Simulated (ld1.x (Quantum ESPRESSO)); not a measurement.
# An RRKJ potential for Sb, from input to tests

Do these settings give a usable potential? It is generated, then checked for transferability, scattering, ghosts and hardness.

Program: ld1.x (Quantum ESPRESSO) 7.5. Reference atom: PBE, fully relativistic, spherical and spin-unpolarised. All values are calculated.

## 1. Starting point

The settings as typed:

* element: antimony (Sb, Z = 51)
* type: norm-conserving RRKJ (Kleinman–Bylander form)
* frozen core: [Ar] 3d10 4s2
* valence charge: 21
* reference configuration: 4p6 4d10 5s2 5p2.5 (charge +0.5)
* partial waves: 4p (bound): rc 0.95 bohr; 4d (bound): rc 1.30 bohr; 5s (bound): rc 1.60 bohr
* occupied shells without a wave: 5p
* local potential: the s channel
* core correction: not asked for

The nodes and maxima of the atom's own shells, from an earlier all-electron run, set the scale for the radii.

All-electron outer shells of the reference configuration (PBE, scalar-relativistic, ld1.x):

```
shell  level (eV)  outermost node (bohr)  outermost maximum (bohr)
   3d     -519.94                      –                      0.24
   4s     -152.90                   0.39                      0.73
   4p     -105.85                   0.39                      0.76
   4d      -37.56                   0.38                      0.84
   5s      -16.59                   0.95                      1.88
   5p       -8.27                   1.04                      2.29
```

## 2. Generation

The input, Sb.in:

```
 &input
   title='Sb', zed=51., rel=2, dft='PBE', iswitch=3,
   config='[Kr] 4d10 5s2 5p2.5', rel_dist='average',
   nld=5, rlderiv=1.75, eminld=-10.0, emaxld=5.0, deld=0.04
 /
 &inputp
   pseudotype=2, tm=.false., rho0=0.01, lloc=0,
   nlcc=.false.,
   file_pseudopw='Sb.UPF', file_wfcaegen='ae.wfc', file_wfcncgen='nc.wfc', file_beta='beta', file_chi='chi'
 /
3
4P  2  1   6.00   0.00  0.95  0.95  0.0
4D  3  2  10.00   0.00  1.30  1.30  0.0
5S  1  0   2.00   0.00  1.60  1.60  0.0
 &test
   configts(1)='4p6 4d10 5s2 5p2.5'
 /
```

On the command line:

```sh
$ ld1.x < Sb.in > Sb.out
```

Output in Sb.out (without the banner and most projector matrices):

```text
     Program LD1 v.7.5
     --------------------------- All-electron run ----------------------------

     Sb
     dirac relativistic calculation

     atomic number is 51.00
     dft =PBE   lsd =0 sic =0 latt =0  beta=0.20 tr2=1.0E-14
     Exchange-correlation= PBE
                           (   1   4   3   4   0   0   0)
     mesh =1243 r(mesh) =  98.80758 a.u. xmin = -7.00 dx = 0.01250
     1 Ry =  13.60569312 eV, c = 137.03599908

     n l j   nl                  e(Ry)          e(Ha)          e(eV)
     Spin orbit split results
     1 0 0.5 1S 1( 2.00)     -2226.2137     -1113.1068    -30289.1803
     2 0 0.5 2S 1( 2.00)      -338.9110      -169.4555     -4611.1189
     2 1 0.5 2P 1( 2.00)      -317.0721      -158.5361     -4313.9858
     2 1 1.5 2P 1( 4.00)      -298.5639      -149.2819     -4062.1682
     3 0 0.5 3S 1( 2.00)       -66.6881       -33.3441      -907.3380
     3 1 0.5 3P 1( 2.00)       -57.7642       -28.8821      -785.9219
     3 1 1.5 3P 1( 4.00)       -54.3490       -27.1745      -739.4560
     4 0 0.5 4S 1( 2.00)       -11.2284        -5.6142      -152.7707
     4 1 0.5 4P 1( 2.00)        -8.2114        -4.1057      -111.7222
     4 1 1.5 4P 1( 4.00)        -7.5803        -3.7901      -103.1348
     3 2 1.5 3D 1( 4.00)       -38.5977       -19.2988      -525.1483
     3 2 2.5 3D 1( 6.00)       -37.8880       -18.9440      -515.4923
     4 2 1.5 4D 1( 4.00)        -2.8133        -1.4067       -38.2774
     4 2 2.5 4D 1( 6.00)        -2.7219        -1.3610       -37.0334
     5 0 0.5 5S 1( 2.00)        -1.2184        -0.6092       -16.5767
     5 1 0.5 5P 1( 0.83)        -0.6420        -0.3210        -8.7353
     5 1 1.5 5P 1( 1.67)        -0.5927        -0.2963        -8.0639
     Averaged results
     1 0     1S 1( 2.00)     -2226.2137     -1113.1068    -30289.1803
     2 0     2S 1( 2.00)      -338.9110      -169.4555     -4611.1189
     2 1     2P 1( 6.00)      -304.7333      -152.3666     -4146.1074
     3 0     3S 1( 2.00)       -66.6881       -33.3441      -907.3380
     3 1     3P 1( 6.00)       -55.4874       -27.7437      -754.9447
     4 0     4S 1( 2.00)       -11.2284        -5.6142      -152.7707
     4 1     4P 1( 6.00)        -7.7907        -3.8953      -105.9973
     3 2     3D 1(10.00)       -38.1719       -19.0859      -519.3547
     4 2     4D 1(10.00)        -2.7585        -1.3792       -37.5310
     5 0     5S 1( 2.00)        -1.2184        -0.6092       -16.5767
     5 1     5P 1( 2.50)        -0.6091        -0.3046        -8.2877

     final scf error:  3.0E-15 reached in  22 iterations

     Etot =  -12966.760787 Ry,   -6483.380394 Ha, -176421.768068 eV

     Ekin =   13683.487531 Ry,    6841.743766 Ha,  186173.332204 eV
     Encl =  -31472.630586 Ry,  -15736.315293 Ha, -428206.953532 eV
     Eh   =    5163.369000 Ry,    2581.684500 Ha,   70251.214090 eV
     Exc  =    -340.986732 Ry,    -170.493366 Ha,   -4639.360830 eV

     normalization and overlap integrals

     s(1S/1S) =  1.000000  <r> =   0.0284  <r2> =    0.0011  r(max) =   0.0184
     s(2S/2S) =  1.000000  <r> =   0.1222  <r2> =    0.0177  r(max) =   0.1034
     s(2P/2P) =  1.000000  <r> =   0.1033  <r2> =    0.0131  r(max) =   0.0805
     s(2P/2P) =  1.000000  <r> =   0.1087  <r2> =    0.0144  r(max) =   0.0846
     s(3S/3S) =  1.000000  <r> =   0.3302  <r2> =    0.1248  r(max) =   0.2991
     s(3P/3P) =  1.000000  <r> =   0.3208  <r2> =    0.1197  r(max) =   0.2881
     s(3P/3P) =  1.000000  <r> =   0.3321  <r2> =    0.1280  r(max) =   0.2954
     s(4S/4S) =  1.000000  <r> =   0.7908  <r2> =    0.7075  r(max) =   0.7266
     s(4P/4P) =  1.000000  <r> =   0.8325  <r2> =    0.7914  r(max) =   0.7450
     s(4P/4P) =  1.000000  <r> =   0.8616  <r2> =    0.8478  r(max) =   0.7735
     s(3D/3D) =  1.000000  <r> =   0.3033  <r2> =    0.1092  r(max) =   0.2419
     s(3D/3D) =  1.000000  <r> =   0.3069  <r2> =    0.1117  r(max) =   0.2449
     s(4D/4D) =  1.000000  <r> =   1.0219  <r2> =    1.2339  r(max) =   0.8442
     s(4D/4D) =  1.000000  <r> =   1.0352  <r2> =    1.2665  r(max) =   0.8549
     s(5S/5S) =  1.000000  <r> =   2.1941  <r2> =    5.4646  r(max) =   1.8789
     s(5P/5P) =  1.000000  <r> =   2.7032  <r2> =    8.4166  r(max) =   2.2382
     s(5P/5P) =  1.000000  <r> =   2.8208  <r2> =    9.1661  r(max) =   2.3237

     ------------------------ End of All-electron run ------------------------

     --------------------- Generating NC pseudopotential ---------------------

      Generating local pot.: lloc=0, matching radius rcloc =   1.6000

     Fully relativistic calculation: |psi|^2

     Wfc 4P LC norm =  0.99946307 SC norm =  0.00053672 missing  0.00000021

     Wfc 4P LC norm =  0.99949270 SC norm =  0.00050653 missing  0.00000078

     Wfc 4D LC norm =  0.99963691 SC norm =  0.00036289 missing  0.00000019

     Wfc 4D LC norm =  0.99964482 SC norm =  0.00035071 missing  0.00000447

      Wfc   4P  rcut= 0.945  Estimated cut-off energy=      200.11 Ry
      This function has    0 nodes for 0 < r <    0.945

      Wfc   4P  rcut= 0.945  Estimated cut-off energy=      199.37 Ry
      This function has    0 nodes for 0 < r <    0.945

      Wfc   4D  rcut= 1.308  Estimated cut-off energy=      137.99 Ry
      This function has    0 nodes for 0 < r <    1.308

      Wfc   4D  rcut= 1.308  Estimated cut-off energy=      137.88 Ry
      This function has    0 nodes for 0 < r <    1.308

     ------------------- End of pseudopotential generation -------------------

     [... the all-electron block is printed once more ...]


     Computing logarithmic derivative in   1.75408

       Warning: n=2, l=1 expected 0 nodes, found 1
       Setting wfc to zero for this iteration
       (This warning will only be printed once per wavefunction)

     Computing logarithmic derivative in   1.75408
     Computing the partial wave expansion
       no projector for channel:   0
     R is outside the sphere for l=    1 j= 0.50
     R is outside the sphere for l=    1 j= 1.50
     R is outside the sphere for l=    2 j= 1.50
     R is outside the sphere for l=    2 j= 2.50

     ---------------------- Testing the pseudopotential ----------------------

     Sb
     dirac relativistic calculation

     atomic number is 51.00   valence charge is 21.00
     dft =PBE   lsd =0 sic =0 latt =0  beta=0.20 tr2=1.0E-14
     mesh =1243 r(mesh) =  98.80758 xmin = -7.00 dx = 0.01250

     n l  j  nl             e AE (Ry)       e PS (Ry)    De AE-PS (Ry)
     2 1 0.5 4P   1( 2.00)       -8.21143       -8.21142       -0.00000
     2 1 1.5 4P   1( 4.00)       -7.58027       -7.58027       -0.00000
     3 2 1.5 4D   1( 4.00)       -2.81334       -2.81334        0.00000
     3 2 2.5 4D   1( 6.00)       -2.72190       -2.72191        0.00001
     1 0 0.5 5S   1( 2.00)       -1.21837       -1.21837       -0.00000
     3 1 0.5 5P   1( 0.83)       -0.64203       -0.47978       -0.16225  !
     3 1 1.5 5P   1( 1.67)       -0.59268       -0.46171       -0.13098  !

     eps = 6.6E-15  iter = 21

     Etot =  -12966.760787 Ry,   -6483.380394 Ha, -176421.768068 eV
     Etotps =  -372.050659 Ry,    -186.025329 Ha,   -5062.007089 eV

     Ekin =     162.184319 Ry,      81.092160 Ha,    2206.630078 eV
     Encl =    -568.815294 Ry,    -284.407647 Ha,   -7739.126334 eV
     Ehrt =     303.778792 Ry,     151.889396 Ha,    4133.121024 eV
     Ecxc =     -32.038251 Ry,     -16.019125 Ha,    -435.902610 eV
     Epseu=    -237.160225 Ry,    -118.580113 Ha,   -3226.729248 eV

     ---------------------- End of pseudopotential test ----------------------
```

Wall time 7.6 s (1 thread, shared host). (Generation and the later configuration tests together.)

(Part 1 of 2 ends here.)
